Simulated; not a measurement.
# HfBr3: a trial structure relaxed, part 3 of 3

Where does this trial cell of HfBr3 go when cell and atoms are let free?

DFT PBE, scalar-relativistic, plane waves, PAW. The steps go on from the part before.

**4. Final relaxation**

The end of the coarse run is made exact in the group found at a tolerance of 0.06 Å and reduced to its primitive cell.

The input, input.yaml:

```yaml
crystal:
  lattice:
    - [0.0, 3.5484819899, 3.5484819899]
    - [3.5484819899, 0.0, 3.5484819899]
    - [3.5484819899, 3.5484819899, 0.0]
  atoms:
    - { symbol: Hf, position: [0.5, 0.5, 0.5] }
    - { symbol: Br, position: [0.0, 0.0, 0.0] }
    - { symbol: Br, position: [0.75, 0.75, 0.75] }
    - { symbol: Br, position: [0.25, 0.25, 0.25] }
basis:
  ecutwfc: 420
kpoints:
  mp_grid: { grid: [12, 12, 12] }
hamiltonian:
  xc: pbe
scf:
  occupations: { method: gaussian, width: 0.1 }
output:
  forces: true
  stress: true
  eigenvalues: true
relax:
  adjacent_minimum: "off"
  f_tol: 0.01
  max_steps: 80
  cell: { stress_tol: 0.05 }
```

Command:

```bash
> dft run input.yaml --threads 1 --pin off --max-ram 2560MiB --backend cpu --events-out ev --progress --plain --runs-dir out
```

What it wrote:

```text
Warning: RAYON_NUM_THREADS=1 ignored (pool sized by the plan → 1); use --threads N
Engine: dft, x86_64-unknown-linux-gnu
Pseudopotentials: kind: paw
Pseudopotential: Hf, paw, valence charge 26, recommended cutoff 420 eV (normal), Hf.paw
Pseudopotential: Br, paw, valence charge 7, recommended cutoff 420 eV (normal), Br.paw
Functional definition: PBE
  parameter kappa = 0.804
  parameter beta = 0.06672455060314922
  exchange = pbe_x(kappa = kappa, mu = beta*pi^2/3)
  correlation = pbe_c(beta = beta)
Crystal: 4 atoms, lattice volume = 89.363 Å³
Basis set: ecut = 420 eV, 1807 PW (Γ), exchange–correlation on 72×72×72 points (8 copies of the dense FFT grid, shifted against one another)
Bands: 29, of which v1, the nominal top of the filled ones, is band 24 counted from 1 (23 counted from 0)
Symmetry: 48 space group operations
Space group: Fm-3m (ITA 225), of the structure as read, at distance tolerance 4.5e-5 Å
k-points: 72 of 1728
Non-local potential: Hf, projectors of the file, l = 0: 3, l = 1: 2, l = 2: 2, l = 3: 3
Non-local potential: Br, projectors of the file, l = 0: 2, l = 1: 2, l = 2: 2
PAW form: soft (Blöchl's): semilocal exchange-correlation on the pseudo side does not see the compensation charge
PAW one-centre angular grid: Hf, 590 points (default); XC on 64 Gauss nodes
PAW one-centre angular grid: Br, 110 points (default); XC on 64 Gauss nodes
Initial density: superposition of atomic densities (neutral atoms: chi_scale 0, normalization atom), corrected by the library's trained network
Initial wavefunctions: pseudopotential atomic-orbital guess
Functional: x = pbe(κ = 0.804, μ = 0.2195149727645171), c = pbe(β = 0.06672455060314922)
SCF iter   1: F=—  HF=-24071.817129 eV  |F-HF|=—  |Δ(HF+E_count)|=         —  Δρ=1.00e-2  dr2=1.75e-1  ethr=1.77e-3  ⟨swp⟩=5.9  Hψ=8156  notcnv=0
preconditioner: auto → Kerker (q_TF=auto, 2.451 Å⁻¹)  [metal: Δε(μ)=0.022 eV  Ē_g=11.038 eV  σ=0.100 eV  W_gap=0.12  n_scr=14 (ndim 8)  ℏωp=24.5 eV  f_vac=0.000  D(μ)=3.48/eV (n_scr^D=26)]
SCF iter   2: F=—  HF=-24071.789391 eV  |F-HF|=—  |Δ(HF+E_count)|=   2.77e-2  Δρ=4.57e-3  dr2=2.90e-2  ethr=3.72e-4  ⟨swp⟩=1.5  Hψ=2800  notcnv=0  defer=20
SCF iter   3: F=—  HF=-24071.784921 eV  |F-HF|=—  |Δ(HF+E_count)|=   4.47e-3  Δρ=1.29e-3  dr2=1.51e-3  ethr=6.17e-5  ⟨swp⟩=2.1  Hψ=3272  notcnv=0  defer=21
SCF iter   4: F=—  HF=-24071.784521 eV  |F-HF|=—  |Δ(HF+E_count)|=   4.00e-4  Δρ=8.05e-4  dr2=4.55e-4  ethr=3.22e-6  ⟨swp⟩=2.1  Hψ=3703  notcnv=0  defer=21
SCF iter   5: F=—  HF=-24071.784536 eV  |F-HF|=—  |Δ(HF+E_count)|=   1.55e-5  Δρ=1.93e-4  dr2=2.68e-5  ethr=9.68e-7  ⟨swp⟩=2.0  Hψ=3282  notcnv=0  defer=21
SCF iter   6: F=—  HF=-24071.784546 eV  |F-HF|=—  |Δ(HF+E_count)|=   9.84e-6  Δρ=4.38e-5  dr2=2.22e-6  ethr=5.70e-8  ⟨swp⟩=2.0  Hψ=3787  notcnv=0  defer=22
SCF iter   7: F=—  HF=-24071.784546 eV  |F-HF|=—  |Δ(HF+E_count)|=   6.36e-8  Δρ=7.16e-6  dr2=6.07e-8  ethr=2.13e-10  ⟨swp⟩=6.6  Hψ=11068  notcnv=0
SCF iter   8: F=-24071.784546 eV  HF=-24071.784546 eV  |F-HF|=4.41e-9  |Δ(HF+E_count)|=   3.92e-8  Δρ=3.82e-6  dr2=1.09e-8  ethr=1.29e-10  ⟨swp⟩=4.0  Hψ=7310  notcnv=0
SCF 1 converged in 8 iterations: F = -24071.784546 eV  dr2 = 1.09e-8
relax step   1: F+E_penalty+E_count = -24071.78454599 eV  Δ(F+E_penalty+E_count) = +0.000e0 eV  max|allowed force component| = 2.082e-17 eV/Å  Δτ_max = 0.0000 Å  P = -0.121 GPa  Ω = 89.363 Å³  (8 SCF iters, dr2 threshold 1.00e-7 eV, accepted)
Crystal: 4 atoms, lattice volume = 89.104 Å³
Initial density: handed on by an earlier stage of this run
Initial wavefunctions: those handed on with the density
iter 1 solved again at ethr=8.90e-7 eV; its pass at ethr=3.10e-3 eV (dr2=4.18e-4 eV) is discarded
SCF iter   1: F=—  HF=-24071.784719 eV  |F-HF|=—  |Δ(HF+E_count)|=         —  Δρ=3.65e-4  dr2=3.77e-4  ethr=8.90e-7  ⟨swp⟩=2.0  Hψ=9050  notcnv=0
preconditioner: auto → Kerker (q_TF=auto, 2.452 Å⁻¹)  [metal: Δε(μ)=0.020 eV  Ē_g=11.093 eV  σ=0.100 eV  W_gap=0.11  n_scr=14 (ndim 8)  ℏωp=24.6 eV  f_vac=0.000  D(μ)=3.42/eV (n_scr^D=26)]
SCF iter   2: F=—  HF=-24071.784655 eV  |F-HF|=—  |Δ(HF+E_count)|=   6.37e-5  Δρ=1.48e-4  dr2=5.90e-5  ethr=8.03e-7  ⟨swp⟩=1.6  Hψ=2143  notcnv=0
SCF iter   3: F=—  HF=-24071.784639 eV  |F-HF|=—  |Δ(HF+E_count)|=   1.58e-5  Δρ=5.51e-5  dr2=5.75e-6  ethr=1.25e-7  ⟨swp⟩=2.0  Hψ=3034  notcnv=0
SCF iter   4: F=—  HF=-24071.784630 eV  |F-HF|=—  |Δ(HF+E_count)|=   9.52e-6  Δρ=3.71e-5  dr2=1.37e-6  ethr=1.22e-8  ⟨swp⟩=2.0  Hψ=3653  notcnv=0
SCF iter   5: F=-24071.784630 eV  HF=-24071.784630 eV  |F-HF|=3.56e-9  |Δ(HF+E_count)|=   4.75e-8  Δρ=6.17e-6  dr2=3.10e-8  ethr=7.81e-11  ⟨swp⟩=4.3  Hψ=10857  notcnv=0
SCF 2 converged in 5 iterations: F = -24071.784630 eV  dr2 = 3.10e-8
relax step   2: F+E_penalty+E_count = -24071.78462958 eV  Δ(F+E_penalty+E_count) = -8.359e-5 eV  max|allowed force component| = 9.252e-17 eV/Å  Δτ_max = 0.0000 Å  P = +0.059 GPa  Ω = 89.104 Å³  energy of the carried Pulay correction = +3.354e-5 eV  (5 SCF iters, dr2 threshold 3.67e-8 eV, accepted)
Crystal: 4 atoms, lattice volume = 89.189 Å³
iter 1 solved again at ethr=9.43e-8 eV; its pass at ethr=3.10e-3 eV (dr2=4.43e-5 eV) is discarded
SCF iter   1: F=—  HF=-24071.784647 eV  |F-HF|=—  |Δ(HF+E_count)|=         —  Δρ=1.19e-4  dr2=3.98e-5  ethr=9.43e-8  ⟨swp⟩=2.0  Hψ=9069  notcnv=0
preconditioner: auto → Kerker (q_TF=auto, 2.452 Å⁻¹)  [metal: Δε(μ)=0.020 eV  Ē_g=11.092 eV  σ=0.100 eV  W_gap=0.11  n_scr=14 (ndim 8)  ℏωp=24.6 eV  f_vac=0.000  D(μ)=3.42/eV (n_scr^D=26)]
SCF iter   2: F=—  HF=-24071.784640 eV  |F-HF|=—  |Δ(HF+E_count)|=   6.97e-6  Δρ=4.81e-5  dr2=6.20e-6  ethr=8.48e-8  ⟨swp⟩=1.6  Hψ=2144  notcnv=0
SCF iter   3: F=—  HF=-24071.784635 eV  |F-HF|=—  |Δ(HF+E_count)|=   5.37e-6  Δρ=1.64e-5  dr2=4.89e-7  ethr=1.32e-8  ⟨swp⟩=2.0  Hψ=3043  notcnv=0
SCF iter   4: F=—  HF=-24071.784634 eV  |F-HF|=—  |Δ(HF+E_count)|=   2.28e-7  Δρ=1.15e-5  dr2=1.23e-7  ethr=1.04e-9  ⟨swp⟩=2.0  Hψ=3673  notcnv=0
SCF iter   5: F=-24071.784634 eV  HF=-24071.784634 eV  |F-HF|=1.16e-9  |Δ(HF+E_count)|=   2.66e-9  Δρ=1.95e-6  dr2=3.62e-9  ethr=1.88e-11  ⟨swp⟩=4.0  Hψ=10243  notcnv=0
SCF 3 converged in 5 iterations: F = -24071.784634 eV  dr2 = 3.62e-9
relax step   3: F+E_penalty+E_count = -24071.78463437 eV  Δ(F+E_penalty+E_count) = -4.787e-6 eV  max|allowed force component| = 1.156e-16 eV/Å  Δτ_max = 0.0000 Å  P = +0.000 GPa  Ω = 89.189 Å³  energy of the carried Pulay correction = +2.252e-5 eV  (5 SCF iters, dr2 threshold 8.82e-9 eV, accepted)
Initial wavefunctions: pseudopotential atomic-orbital guess (no wavefunctions were taken with the density)
iter 1 solved again at ethr=4.99e-8 eV; its pass at ethr=3.10e-3 eV (dr2=2.34e-5 eV) is discarded
SCF iter   1: F=—  HF=-24071.784616 eV  |F-HF|=—  |Δ(HF+E_count)|=         —  Δρ=2.70e-6  dr2=6.03e-9  ethr=4.99e-8  ⟨swp⟩=5.1  Hψ=15902  notcnv=0
preconditioner: auto → Kerker (q_TF=auto, 2.452 Å⁻¹)  [metal: Δε(μ)=0.020 eV  Ē_g=11.091 eV  σ=0.100 eV  W_gap=0.11  n_scr=14 (ndim 8)  ℏωp=24.6 eV  f_vac=0.000  D(μ)=3.42/eV (n_scr^D=26)]
SCF iter   2: F=—  HF=-24071.784610 eV  |F-HF|=—  |Δ(HF+E_count)|=   5.25e-6  Δρ=1.48e-6  dr2=1.51e-9  ethr=1.28e-11  ⟨swp⟩=3.4  Hψ=5349  notcnv=0
SCF iter   3: F=—  HF=-24071.784610 eV  |F-HF|=—  |Δ(HF+E_count)|=   1.40e-9  Δρ=5.73e-7  dr2=3.53e-10  ethr=3.21e-12  ⟨swp⟩=2.1  Hψ=3714  notcnv=0
SCF iter   4: F=—  HF=-24071.784610 eV  |F-HF|=—  |Δ(HF+E_count)|=  9.82e-11  Δρ=3.20e-7  dr2=1.33e-10  ethr=1.00e-12  ⟨swp⟩=2.2  Hψ=3240  notcnv=0
SCF iter   5: F=-24071.784610 eV  HF=-24071.784610 eV  |F-HF|=1.09e-11  |Δ(HF+E_count)|=  2.55e-11  Δρ=1.58e-7  dr2=2.25e-11  ethr=1.00e-12  ⟨swp⟩=4.2  Hψ=8488  notcnv=0
SCF 4 converged in 5 iterations: F = -24071.784610 eV  dr2 = 2.25e-11
relax step   4: F+E_penalty+E_count = -24071.78461048 eV  Δ(F+E_penalty+E_count) = +2.388e-5 eV  max|allowed force component| = 1.342e-16 eV/Å  Δτ_max = 0.0000 Å  P = +0.000 GPa  Ω = 89.189 Å³  stress off target by 1.51e-4 GPa  SCF on the basis re-selected at this cell (its energy is not comparable with the rows above)  (5 SCF iters)
basis re-selected at this cell: Δ(F+E_penalty+E_count) = +2.388e-5 eV, ΔP = +0.000 GPa vs the last step (what re-selecting the basis moved, of the pressure what is left beyond the Pulay correction that the steps carried, after the strain that the cell walked since its last selection, with what the two solves' SCF thresholds leave and, on support functions, any second-order correction that the steps lacked; it is no measure of the basis error at this ecutwfc). This SCF's stress stands 1.51e-4 GPa from its target on what of the cell is left free (relax.cell.stress_tol is 5.00e-2 GPa) and its largest allowed force component is 1.34e-16 eV/Å (relax.f_tol is 1.00e-2 eV/Å): within both
SCF converged after 5 iterations
Free energy (F): -24071.784610 eV
Harris-Foulkes:  -24071.784610 eV  (|F-HF|=1.09e-11)
Internal energy: -24071.767496 eV  (E = F + TS)
E sigma→0 (E₀):  -24071.776053 eV
Entropy (-TS):   -0.017114 eV (-4.279 meV/atom)
Fermi energy:    11.954402 eV
--- Per-component energies (eV) ---
  E_band       = -156.218647
  E_kinetic    = 817.718581
  E_local      = -7250.595356  (includes V_loc(G=0)·N_el)
  E_nonlocal   = -1034.648710
  E_hartree    = 3243.203230
  E_xc         = -1089.762788
  E_vxc        = -572.706584  (∫ρ·V_xc dr)
  E_paw        = -13663.864519  (= ΣΔE_a)
  E_vpaw       = 1397.606650  (= ΣTr[D̂ρ^β])
  E_aug_tail   = -0.000001  (compensation charges beyond the density's cutoff)
  E_ewald      = -5093.817933
  E_smearing   = -0.017114  (= −TS)
  E_closure    = -0.000000  (closes the sum)
  Σ components = -24071.784610   (vs F -24071.784610, Δ=0.00e0)
--- Forces (eV/Å), atoms counted from 1 ---
  atom   1  Hf     0.00000000    -0.00000000     0.00000000
  atom   2  Br    -0.00000000     0.00000000     0.00000000
  atom   3  Br     0.00000000     0.00000000     0.00000000
  atom   4  Br    -0.00000000    -0.00000000    -0.00000000
  max |Σ_I F_I| component: 9.25e-17 eV/Å
--- Stress (GPa, compression-positive) ---
        0.000151      -0.000000      -0.000000
       -0.000000       0.000151      -0.000000
       -0.000000      -0.000000       0.000151
  P = ⅓ Tr σ = 0.0002 GPa (0.002 kbar)
--- Band table (eV; the first three rows and the last of 72) ---
  k-point 0: bands = ["-52.7517", "-21.2909", "-21.2909", "-21.2909", "-6.0855", "-4.3217", "-2.8589", "-2.7372", "-2.7372", "-2.7372", "-2.7352", "-2.7235", "-2.7235", "-2.7235", "5.5670", "5.5670", "5.5670", "6.7690", "6.7690", "6.7690", "9.0943", "9.0943", "9.0943", "11.0815", "11.0815", "11.8719", "14.0280", "14.0280", "14.0280"]
  k-point 1: bands = ["-52.7517", "-21.2913", "-21.2910", "-21.2910", "-6.0495", "-4.3425", "-2.8979", "-2.7373", "-2.7373", "-2.7372", "-2.7370", "-2.7234", "-2.7234", "-2.7194", "5.4930", "5.5564", "5.5564", "6.7561", "6.7561", "7.0050", "8.8087", "9.0894", "9.0894", "11.1986", "11.1986", "12.2024", "14.0070", "14.0070", "14.0276"]
  k-point 2: bands = ["-52.7517", "-21.2924", "-21.2911", "-21.2911", "-5.9441", "-4.4034", "-3.0013", "-2.7418", "-2.7375", "-2.7375", "-2.7372", "-2.7233", "-2.7233", "-2.7140", "5.4169", "5.5234", "5.5234", "6.7311", "6.7311", "7.3462", "8.4881", "9.0828", "9.0828", "11.5117", "11.5117", "12.7744", "13.9451", "13.9532", "13.9532"]
  k-point 71: bands = ["-52.7517", "-21.2949", "-21.2949", "-21.2928", "-4.8771", "-4.8771", "-3.8878", "-2.7616", "-2.7382", "-2.7382", "-2.7382", "-2.7218", "-2.7201", "-2.7201", "3.9885", "5.7793", "5.7793", "6.1091", "7.9444", "8.4471", "9.1167", "9.4799", "9.4799", "12.0056", "12.5298", "12.8380", "12.8380", "13.0990", "13.8509"]
--- Relaxed structure (3 steps of the walk, 3 accepted, 1 SCFs on fresh bases) ---
  F+E_penalty+E_count = -24071.78461048 eV   max|allowed force component| = 1.342e-16 eV/Å   (the final SCF, on the basis selected at the relaxed cell)
  cell:  # Å, volume = 89.1891 Å³
    - [-3.1129538513471492e-34, 3.546178604346397, 3.546178604346397]
    - [3.546178604346397, -1.7196880611022617e-34, 3.546178604346397]
    - [3.546178604346397, 3.546178604346397, -2.4680708284338016e-35]
  atoms:
    - { symbol: Hf, position: [0.5, 0.5, 0.5] }
    - { symbol: Br, position: [8.903436604511879e-36, -1.1590937434264525e-35, -1.8090569794308197e-35] }
    - { symbol: Br, position: [0.7499999999999999, 0.7499999999999999, 0.7499999999999999] }
    - { symbol: Br, position: [0.25, 0.25, 0.25] }
```

Run time: 2.2 min. Hardware: 1 thread of Intel Xeon at 2.50GHz (Skylake/Cascade Lake), shared host; peak memory 0.49 GiB.

The steps of the relaxation:

```
step  energy from step 1 (eV/cell)  largest force component (eV/Å)  pressure (GPa)  volume (Å³)
   1                        0.0000                          0.0000           -0.12        89.36
   2                       -0.0001                          0.0000            0.06        89.10
   3                       -0.0001                          0.0000            0.00        89.19
   4                       -0.0001                          0.0000            0.00        89.19
```

Step 1 is the start. Step 4 repeats the geometry before it on a plane-wave basis chosen anew for that cell, so its energy need not be comparable with the rows above.

Lengths and angles in the start's conventional setting:

|  | before | after | change |
| --- | --- | --- | --- |
| a (Å) | 7.097 | 7.092 | -0.1 % |
| b (Å) | 7.097 | 7.092 | -0.1 % |
| c (Å) | 7.097 | 7.092 | -0.1 % |
| volume (Å³/atom) | 22.34 | 22.30 | -0.2 % |
| shortest distance (Å) | 3.073 | 3.071 | -0.1 % |
| space group (0.01 Å) | Fm-3m | Fm-3m | same |

The run keeps the 48 symmetry operations of the start, so it could not have lowered the symmetry.

**5. Outcome**

This closing draws on all 3 parts. Changes of volume or cell count from the first structure of part 1.

| quantity | value |
| --- | --- |
| symmetry at the end (tolerance 0.05 Å) | space group Fm-3m (No. 225) |
| conventional cell | a = 7.092 Å, b = 7.092 Å, c = 7.092 Å, α = 90.00°, β = 90.00°, γ = 90.00° |
| volume | 22.30 Å³/atom |
| energy over the elements | -0.22 eV/atom |
| gap on the mesh | none (metal) |

**Reading.** The space group Fm-3m (No. 225) is kept, and the volume per atom shrinks by 33.3 % from the first guess. It lies below the elements, which doesn't yet make it stable: competing phases were not computed in this session. No finished test with a distortion of lower symmetry is shown, so the end may be a saddle point. Spin-orbit coupling is left out for Hf. Spin polarisation is off in the runs that give these values; a magnetic solution could lie lower.
